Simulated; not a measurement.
# C3H4OS, SMILES C#CS(C)=O: energies of removing a hydrogen

Program: the program's Python interface.

The cells in order, each with its output:

In [1]:
```python
import dft
from ase import Atoms
```

In [2]:
```python
BASIS = "def2-SVPD"
XC = "PBE0"
VDW = "d4"
```

In [3]:
```python
def energy(molecule, charge=0, unpaired=0):
    calc = (
        molecule.calculation()
        .basis(gaussian=BASIS)
        .functional(XC, dispersion=VDW)
    )
    if charge:
        calc = calc.charge(charge)
    if unpaired:
        calc = calc.spin("collinear", total=unpaired)
    report = calc.run(threads=1).report
    if report["published_state_doubts"]:
        print("  doubts:", report["published_state_doubts"])
    return report["free_energy_ev"]
```

In [4]:
```python
def without(molecule, index):
    rest = dft.Crystal.molecule()
    for i, site in enumerate(molecule.cartesian_sites):
        if i != index:
            rest = rest.atom(site.symbol, site.position_ang)
    return rest
```

In [5]:
```python
atoms = Atoms(["C", "C", "S", "C", "O", "H", "H", "H", "H"], positions=[
    [-2.0724, 0.1322, 0.8691],
    [-1.1688, 0.4668, 0.1909],
    [0.2326, 0.9176, -0.8254],
    [1.2269, -0.6225, -0.5237],
    [0.7523, 1.9018, 0.1856],
    [-2.9666, -0.0522, 1.4549],
    [1.2762, -0.8195, 0.5562],
    [0.6553, -1.439, -1.0061],
    [2.1531, -0.5313, -0.9185],
])
system = dft.Crystal.molecule_from_ase(atoms)

whole = energy(system, 0)
hydrogen = energy(dft.Crystal.molecule().atom("H", (0, 0, 0)), 0, 1)
print(f"E(molecule) = {whole:.5f} eV, E(H) = {hydrogen:.5f} eV")
for index in [5, 8]:
    radical = energy(without(system, index), 0, 1)
    print(f"H{index}: homolysis {(radical + hydrogen - whole):.3f} eV")
```
```text
E(molecule) = -16037.54964 eV, E(H) = -13.61361 eV
H5: homolysis 5.879 eV
H8: homolysis 4.938 eV
```

Notes:
- Total energies depend on the basis set; only differences at equal settings carry meaning.
- The geometry is a force-field or estimated start, not a minimum of this method, and the basis set is short of its limit. All parts are taken at fixed geometry, without zero-point energy.
- Finished in 33 s on 1 thread of Arm Neoverse V1, on a shared host, peak memory 0.43 GiB.
